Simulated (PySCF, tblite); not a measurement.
# C₆H₁₆AlAsO₂, a complex of two parts: infrared bands, interaction energy, NMR shifts, core binding energies and electronic excitations, part 3 of 4

tblite 0.8.0 and PySCF 2.14.0. Atoms count from 0, parts from 1.

## 6. Core holes by ΔSCF: SCAN, X2C

The job: settings as JSON, then the geometry in Å.

```
{"job": {"kind": "xps", "holes": 3}, "charge": 0, "multiplicity": 1, "parts": [{"atoms": "0-15", "charge": 0, "multiplicity": 1}, {"atoms": "16-25", "charge": 0, "multiplicity": 1}]}
C     -0.326040     0.589632     0.084740
C     -0.060464    -0.392070    -0.754964
C      1.206144    -1.212029    -0.712383
C      2.278914    -0.556215    -1.573204
O      1.712725    -1.354669     0.612123
C      0.964753    -2.261414     1.392998
H     -1.227183     1.172741     0.012857
H      0.357169     0.846733     0.885385
H     -0.733424    -0.640760    -1.563555
H      1.001617    -2.222383    -1.100838
H      2.431245     0.465674    -1.239660
H      1.971747    -0.552984    -2.615576
H      3.212615    -1.103121    -1.469724
H      0.994997    -3.261864     0.951741
H      1.437706    -2.289529     2.374764
H     -0.073698    -1.934792     1.491345
C      4.862241     1.365745     0.134983
O      3.983449     0.569386     0.857328
Al     3.024748    -0.426208     1.781774
As     1.799959     0.584340     3.627833
H      4.831035     1.109496    -0.929982
H      5.884230     1.221952     0.495981
H      4.599608     2.422081     0.248847
H      3.745851    -1.794714     2.071713
H      2.038882    -0.729741     4.341154
H      3.168654     1.036995     4.045426
```

Level: delta-SCF UKS SCAN, pcX-2 on the ionised atom, pcseg-1 elsewhere, spin-free X2C.

Standard output:

```text
ground state, core basis on atom 2 (C), 268 functions
  cycle   1  E = -2886.73152360  |g| = 8.95e-01
  cycle   2  E = -2886.28142576  |g| = 1.72e+00
  cycle   3  E = -2886.88998265  |g| = 2.70e-01
  cycle   4  E = -2886.90598903  |g| = 7.65e-02
  cycle   5  E = -2886.90712776  |g| = 3.50e-02
  cycle   6  E = -2886.90734570  |g| = 1.22e-02
  cycle   7  E = -2886.90737705  |g| = 2.50e-03
  cycle   8  E = -2886.90737687  |g| = 1.41e-03
  cycle   9  E = -2886.90737736  |g| = 5.09e-04
  cycle  10  E = -2886.90737630  |g| = 1.04e-04
  E(ground) = -2886.86136729 Eh
hole in C 1s of atom 2
  cycle   1  E = -2875.56847326  |g| = 1.52e+00
  cycle   2  E = -2868.58537883  |g| = 3.61e+00
  cycle   3  E = -2875.78085387  |g| = 8.47e-01
  cycle   4  E = -2876.00201287  |g| = 5.89e-01
  cycle   5  E = -2876.13216914  |g| = 1.39e-01
  cycle   6  E = -2876.14065996  |g| = 3.63e-02
  cycle   7  E = -2876.14131100  |g| = 1.13e-02
  cycle   8  E = -2876.14138132  |g| = 7.24e-03
  cycle   9  E = -2876.14140928  |g| = 4.01e-03
  cycle  10  E = -2876.14142110  |g| = 1.89e-03
  cycle  11  E = -2876.14142634  |g| = 9.15e-04
  cycle  12  E = -2876.14142975  |g| = 6.46e-04
  cycle  13  E = -2876.14143093  |g| = 4.80e-04
  E(ion) = -2876.09425490 Eh   <S^2> = 0.7754   hole on atom = 1.000   binding energy = 292.988 eV
ground state, core basis on atom 4 (O), 268 functions
  cycle   1  E = -2886.93342903  |g| = 9.74e-02
  cycle   2  E = -2886.93279867  |g| = 7.02e-02
  cycle   3  E = -2886.93309064  |g| = 5.83e-02
  cycle   4  E = -2886.93368299  |g| = 3.97e-03
  cycle   5  E = -2886.93368752  |g| = 9.09e-04
  cycle   6  E = -2886.93368538  |g| = 3.57e-04
  E(ground) = -2886.88593488 Eh
hole in O 1s of atom 4
  cycle   1  E = -2866.25240069  |g| = 2.24e+00
  cycle   2  E = -2860.52905313  |g| = 3.45e+00
  cycle   3  E = -2866.06700417  |g| = 1.34e+00
  cycle   4  E = -2866.97868266  |g| = 5.33e-01
  cycle   5  E = -2867.02426995  |g| = 3.62e-01
  cycle   6  E = -2867.08357522  |g| = 1.20e-01
  cycle   7  E = -2867.09014166  |g| = 3.35e-02
  cycle   8  E = -2867.09059395  |g| = 1.24e-02
  cycle   9  E = -2867.09065891  |g| = 2.15e-03
  cycle  10  E = -2867.09066194  |g| = 1.10e-03
  cycle  11  E = -2867.09066319  |g| = 3.30e-04
  E(ion) = -2867.04289328 Eh   <S^2> = 0.7631   hole on atom = 1.000   binding energy = 539.957 eV
ground state, core basis on atom 18 (Al), 279 functions
  cycle   1  E = -2886.97879496  |g| = 2.51e-01
  cycle   2  E = -2886.97706385  |g| = 1.32e-01
  cycle   3  E = -2886.97681619  |g| = 1.32e-01
  cycle   4  E = -2886.97989642  |g| = 1.70e-02
  cycle   5  E = -2886.97994887  |g| = 3.47e-03
  cycle   6  E = -2886.97995182  |g| = 9.58e-04
  cycle   7  E = -2886.97995467  |g| = 2.83e-04
  E(ground) = -2886.89881027 Eh
hole in Al 2p of atom 18
  cycle   1  E = -2883.76243542  |g| = 1.09e+00
  cycle   2  E = -2883.60216348  |g| = 1.04e+00
  cycle   3  E = -2883.99159215  |g| = 3.10e-01
  cycle   4  E = -2884.05097054  |g| = 1.12e-01
  cycle   5  E = -2884.05422422  |g| = 7.28e-02
  cycle   6  E = -2884.05647877  |g| = 1.32e-02
  cycle   7  E = -2884.05654301  |g| = 6.65e-03
  cycle   8  E = -2884.05656778  |g| = 2.43e-03
  cycle   9  E = -2884.05656822  |g| = 6.81e-04
  cycle  10  E = -2884.05656922  |g| = 2.12e-04
  E(ion) = -2883.98107691 Eh   <S^2> = 0.7516   hole on atom = 1.004   binding energy = 79.396 eV
  2p3/2 = 79.080 eV   2p1/2 = 79.552 eV

== part 1 alone, relaxed ==
ground state, core basis on atom 2 (C), 165 functions
  cycle   1  E = -271.59469024  |g| = 6.38e-01
  cycle   2  E = -271.47367906  |g| = 9.90e-01
  cycle   3  E = -271.68464639  |g| = 1.72e-01
  cycle   4  E = -271.69055964  |g| = 3.88e-02
  cycle   5  E = -271.69086019  |g| = 1.62e-02
  cycle   6  E = -271.69091080  |g| = 8.30e-03
  cycle   7  E = -271.69092838  |g| = 1.10e-03
  cycle   8  E = -271.69092854  |g| = 4.14e-04
  E(ground) = -271.70401063 Eh
hole in C 1s of atom 2
  cycle   1  E = -260.39276890  |g| = 1.52e+00
  cycle   2  E = -259.07551741  |g| = 2.25e+00
  cycle   3  E = -260.86178934  |g| = 4.62e-01
  cycle   4  E = -260.89071526  |g| = 3.59e-01
  cycle   5  E = -260.95702066  |g| = 8.57e-02
  cycle   6  E = -260.96032620  |g| = 2.27e-02
  cycle   7  E = -260.96059051  |g| = 7.73e-03
  cycle   8  E = -260.96064001  |g| = 3.44e-03
  cycle   9  E = -260.96065493  |g| = 2.42e-03
  cycle  10  E = -260.96066302  |g| = 1.60e-03
  cycle  11  E = -260.96066792  |g| = 1.10e-03
  cycle  12  E = -260.96067183  |g| = 7.93e-04
  cycle  13  E = -260.96067483  |g| = 5.92e-04
  cycle  14  E = -260.96067933  |g| = 2.54e-04
  E(ion) = -260.97257638 Eh   <S^2> = 0.7783   hole on atom = 1.000   binding energy = 292.017 eV
ground state, core basis on atom 4 (O), 165 functions
  cycle   1  E = -271.71668809  |g| = 9.41e-02
  cycle   2  E = -271.71643304  |g| = 4.61e-02
  cycle   3  E = -271.71627240  |g| = 5.58e-02
  cycle   4  E = -271.71681712  |g| = 5.10e-03
  cycle   5  E = -271.71682400  |g| = 1.20e-03
  cycle   6  E = -271.71682391  |g| = 4.12e-04
  E(ground) = -271.72870852 Eh
hole in O 1s of atom 4
  cycle   1  E = -251.11650296  |g| = 2.23e+00
  cycle   2  E = -250.44597370  |g| = 2.33e+00
  cycle   3  E = -251.86469803  |g| = 4.75e-01
  cycle   4  E = -251.92665943  |g| = 1.69e-01
  cycle   5  E = -251.93888418  |g| = 6.55e-02
  cycle   6  E = -251.94044975  |g| = 2.84e-02
  cycle   7  E = -251.94086482  |g| = 8.39e-03
  cycle   8  E = -251.94090080  |g| = 1.83e-03
  cycle   9  E = -251.94090260  |g| = 7.42e-04
  cycle  10  E = -251.94090210  |g| = 2.69e-04
  E(ion) = -251.95300058 Eh   <S^2> = 0.7628   hole on atom = 1.000   binding energy = 538.124 eV

== part 2 alone, relaxed ==
ground state, core basis on atom 2 (Al), 145 functions
  cycle   1  E = -2615.17998838  |g| = 7.21e-01
  cycle   2  E = -2614.57614812  |g| = 1.80e+00
  cycle   3  E = -2615.28041580  |g| = 1.40e-01
  cycle   4  E = -2615.28489916  |g| = 6.90e-02
  cycle   5  E = -2615.28639910  |g| = 1.82e-02
  cycle   6  E = -2615.28651933  |g| = 3.80e-03
  cycle   7  E = -2615.28652300  |g| = 9.92e-04
  cycle   8  E = -2615.28652689  |g| = 3.49e-04
  E(ground) = -2615.18751277 Eh
hole in Al 2p of atom 2
  cycle   1  E = -2612.03423810  |g| = 1.07e+00
  cycle   2  E = -2611.70456794  |g| = 1.11e+00
  cycle   3  E = -2612.19828879  |g| = 3.91e-01
  cycle   4  E = -2612.30981535  |g| = 1.41e-01
  cycle   5  E = -2612.31181995  |g| = 1.14e-01
  cycle   6  E = -2612.31825176  |g| = 2.41e-02
  cycle   7  E = -2612.31852697  |g| = 7.40e-03
  cycle   8  E = -2612.31856660  |g| = 1.86e-03
  cycle   9  E = -2612.31856949  |g| = 4.29e-04
  E(ion) = -2612.22551876 Eh   <S^2> = 0.7541   hole on atom = 1.003   binding energy = 80.600 eV
  2p3/2 = 80.189 eV   2p1/2 = 80.719 eV
```

It took 1.7 min on 1 thread of Intel Xeon 6975P-C, shared host; peak memory 1 GiB.

The holes in one table. −ε is the ground-state orbital energy:

```csv
hole,stands for,environment,ΔSCF (eV; 2p as the shell's mean),−ε (eV),⟨S²⟩
C1s on C2,C2,"carbon bonded to 2 C, O, H",292.99,276.2,0.775
O1s on O4,O4,"oxygen bonded to 2 C, Al",539.96,518.8,0.763
Al2p on Al18,Al18,"aluminium bonded to As, 2 O, H",79.24,69.9,0.752
```

With the spin-orbit splitting: Al18 2p3/2 79.08, 2p1/2 79.55 eV. The table gives each 2p level as the mean over the whole 2p shell (two parts 2p3/2, one part 2p1/2), which differs a little from the single hole in the log.

What binding changes (parts relaxed alone, same level, their own basis):

```csv
hole,alone (eV),in the cluster,change (eV)
C1s on C2,292.02,292.99,+0.97
O1s on O4,538.12,539.96,+1.83
Al2p on Al18,80.37,79.24,-1.13
```

## 7. TDDFT and polarisability: wB97X-D/def2-SVP

Same as in step 6 but for these lines:

```diff
@@ -1,2 +1,2 @@
-{"job": {"kind": "xps", "holes": 3}, "charge": 0, "multiplicity": 1, "parts": [{"atoms": "0-15", "charge": 0, "multiplicity": 1}, {"atoms": "16-25", "charge": 0, "multiplicity": 1}]}
+{"job": {"kind": "uv", "xc": "wB97X-D", "basis": "def2-SVP", "nstates": 6, "ntriplets": 2, "ip": false}, "charge": 0, "multiplicity": 1, "parts": [{"atoms": "0-15", "charge": 0, "multiplicity": 1}, {"atoms": "16-25", "charge": 0, "multiplicity": 1}]}
 C     -0.326040     0.589632     0.084740
```

With the program's defaults for keys left out, this is: TDDFT wB97X-D/def2-SVP, vertical, gas phase, core orbitals frozen in the response.

Standard output:

```text
coarse grid: 94680 points
cycle   1  E = -2866.1724232224  dE =  4.901e-01  |g| = 8.685e-01  |ddm| = 4.880e+00
cycle   2  E = -2866.1318360608  dE =  4.059e-02  |g| = 1.036e+00  |ddm| = 1.722e+00
cycle   3  E = -2866.3287541764  dE = -1.969e-01  |g| = 7.716e-02  |ddm| = 9.666e-01
cycle   4  E = -2866.3300295292  dE = -1.275e-03  |g| = 3.464e-02  |ddm| = 1.151e-01
cycle   5  E = -2866.3303091633  dE = -2.796e-04  |g| = 9.752e-03  |ddm| = 4.052e-02
cycle   6  E = -2866.3303294668  dE = -2.030e-05  |g| = 3.308e-03  |ddm| = 1.237e-02
cycle   7  E = -2866.3303325149  dE = -3.048e-06  |g| = 8.096e-04  |ddm| = 5.122e-03
final grid: 200584 points
cycle   8  E = -2866.3300937216  dE = -2.835e-06  |g| = 9.152e-04  |ddm| = 4.745e-03
cycle   9  E = -2866.3300938080  dE = -8.632e-08  |g| = 8.610e-04  |ddm| = 1.656e-03
cycle  10  E = -2866.3300939432  dE = -1.352e-07  |g| = 1.385e-04  |ddm| = 7.338e-04
cycle  11  E = -2866.3300939487  dE = -5.493e-09  |g| = 6.122e-05  |ddm| = 2.365e-04
cycle  12  E = -2866.3300939499  dE = -1.171e-09  |g| = 1.086e-05  |ddm| = 1.118e-04
cycle  13  E = -2866.3300939499  dE = -7.594e-11  |g| = 4.172e-06  |ddm| = 3.734e-05
converged SCF energy = -2866.3300939499

Static polarisability (au): isotropic 120.210, principal 109.751 116.403 134.476

Singlet excitations
state   eV       nm        f      main configurations
  1   5.8164    213.2   0.00130   H->L+1 0.56, H->L 0.21, H->L+2 0.10
  2   6.1789    200.7   0.00377   H->L 0.74, H->L+1 0.19
  3   6.5552    189.1   0.00933   H->L+2 0.48, H->L+3 0.42
  4   6.9423    178.6   0.00073   H->L+5 0.30, H->L+3 0.22, H->L+4 0.20
  5   7.1838    172.6   0.01044   H->L+4 0.55, H->L+5 0.17, H->L+8 0.08
  6   7.5204    164.9   0.08230   H-1->L 0.41, H-4->L 0.31, H-3->L 0.12

Triplet excitations (Tamm-Dancoff, eV): 4.5598 5.3892

== part 1 alone, relaxed ==
coarse grid: 12720 points
cycle   1  E = -271.3252319566  dE =  7.351e-01  |g| = 5.766e-01  |ddm| = 3.829e+00
cycle   2  E = -271.3209288988  dE =  4.303e-03  |g| = 6.365e-01  |ddm| = 1.092e+00
cycle   3  E = -271.3939559779  dE = -7.303e-02  |g| = 5.266e-02  |ddm| = 5.809e-01
cycle   4  E = -271.3945005605  dE = -5.446e-04  |g| = 2.003e-02  |ddm| = 6.520e-02
cycle   5  E = -271.3946023110  dE = -1.018e-04  |g| = 3.646e-03  |ddm| = 2.412e-02
cycle   6  E = -271.3946057815  dE = -3.470e-06  |g| = 1.324e-03  |ddm| = 5.366e-03
final grid: 120968 points
cycle   7  E = -271.4446010350  dE = -9.022e-05  |g| = 3.013e-03  |ddm| = 2.872e-02
cycle   8  E = -271.4446029713  dE = -1.936e-06  |g| = 2.314e-03  |ddm| = 7.612e-03
cycle   9  E = -271.4446042118  dE = -1.240e-06  |g| = 5.518e-04  |ddm| = 2.399e-03
cycle  10  E = -271.4446042941  dE = -8.231e-08  |g| = 2.196e-04  |ddm| = 1.066e-03
cycle  11  E = -271.4446043057  dE = -1.159e-08  |g| = 3.484e-05  |ddm| = 2.683e-04
cycle  12  E = -271.4446043061  dE = -4.019e-10  |g| = 1.843e-05  |ddm| = 8.079e-05
converged SCF energy = -271.4446043061

Static polarisability (au): isotropic 56.902, principal 47.808 56.640 66.257

Singlet excitations
state   eV       nm        f      main configurations
  1   6.9049    179.6   0.00282   H->L 0.91
  2   7.6846    161.3   0.34657   H-1->L 0.88
  3   8.3430    148.6   0.01781   H-2->L 0.64, H-3->L 0.12
  4   8.4268    147.1   0.05981   H->L+1 0.78
  5   8.5772    144.6   0.00413   H-1->L+1 0.75
  6   9.0279    137.3   0.00685   H-3->L 0.71, H-2->L 0.18

Triplet excitations (Tamm-Dancoff, eV): 4.6022 6.6849

== part 2 alone, relaxed ==
coarse grid: 38880 points
cycle   1  E = -2594.7542775045  dE = -5.770e-01  |g| = 7.257e-01  |ddm| = 2.940e+00
cycle   2  E = -2594.6904743020  dE =  6.380e-02  |g| = 9.576e-01  |ddm| = 1.293e+00
cycle   3  E = -2594.8605796996  dE = -1.701e-01  |g| = 4.782e-02  |ddm| = 7.577e-01
cycle   4  E = -2594.8612555458  dE = -6.758e-04  |g| = 1.602e-02  |ddm| = 7.459e-02
cycle   5  E = -2594.8613381888  dE = -8.264e-05  |g| = 3.421e-03  |ddm| = 2.494e-02
cycle   6  E = -2594.8613435007  dE = -5.312e-06  |g| = 1.077e-03  |ddm| = 7.992e-03
final grid: 79616 points
cycle   7  E = -2594.8614992009  dE = -9.716e-07  |g| = 8.032e-04  |ddm| = 3.339e-03
cycle   8  E = -2594.8614993124  dE = -1.115e-07  |g| = 6.534e-04  |ddm| = 1.522e-03
cycle   9  E = -2594.8614994067  dE = -9.424e-08  |g| = 1.054e-04  |ddm| = 5.362e-04
cycle  10  E = -2594.8614994104  dE = -3.783e-09  |g| = 6.018e-05  |ddm| = 2.096e-04
cycle  11  E = -2594.8614994119  dE = -1.471e-09  |g| = 1.044e-05  |ddm| = 1.622e-04
cycle  12  E = -2594.8614994120  dE = -5.957e-11  |g| = 2.549e-06  |ddm| = 3.344e-05
converged SCF energy = -2594.8614994120

Static polarisability (au): isotropic 66.012, principal 52.056 63.254 82.725

Singlet excitations
state   eV       nm        f      main configurations
  1   5.1968    238.6   0.00103   H->L 0.96
  2   6.2434    198.6   0.01222   H->L+2 0.66, H->L+1 0.21
  3   6.6014    187.8   0.02679   H-1->L 0.49, H->L+2 0.22, H->L+1 0.19
  4   6.7112    184.7   0.09732   H->L+1 0.44, H-1->L 0.20, H-2->L 0.14
  5   7.0520    175.8   0.10353   H-2->L 0.68, H-1->L 0.17
  6   7.3094    169.6   0.06613   H->L+3 0.42, H-3->L 0.34

Triplet excitations (Tamm-Dancoff, eV): 4.8974 5.6671
```

Wall time 1.7 min (1 thread of Intel Xeon 6975P-C, shared host); peak memory 1.3 GiB.

The orbitals next to the gap, with their largest atomic shares:

```csv
orbital,eV,atoms
HOMO−3,-9.85,"As19 46 %, O17 13 %, Al18 11 %"
HOMO−2,-9.44,"O17 51 %, As19 17 %, H20 7 %"
HOMO−1,-9.20,"O17 51 %, As19 16 %, Al18 7 %"
HOMO,-7.72,"As19 55 %, Al18 16 %, H23 14 %"
LUMO,1.54,"C0 42 %, C1 37 %"
LUMO+1,2.88,"As19 34 %, H24 13 %, Al18 9 %"
LUMO+2,3.04,"As19 15 %, Al18 14 %, H24 12 %"
```

With each of the 6 states as a Gaussian band of 0.4 eV half-width at 1/e, the curve within the window shown has maxima at 166 nm (ε 3,600) L/(mol cm). Beyond the last state computed it falls off for lack of states. The curve at chosen wavelengths:

```tsv
nm	ε (L/mol/cm)
159	1933
162	2964
165	3527
168	3373
172	2409
175	1614
178	1031
181	700
184	557
187	513
191	492
194	461
197	413
200	356
203	296
206	241
210	179
213	140
216	107
219	80
222	58
225	41
229	25
232	16
235	10
238	6
```

Further results of this job:

```csv
property,computed
dipole moment (D),5.60
polarisability (Å³),17.81
HOMO–LUMO gap (eV),9.26
−ε(HOMO) (eV),7.72
```

Against the parts alone, each relaxed by itself:

```csv
part,S1 alone (eV),f,α alone (Å³)
1,6.90,0.003,8.43
2,5.20,0.001,9.78
```

(Continued in part 4 of 4.)
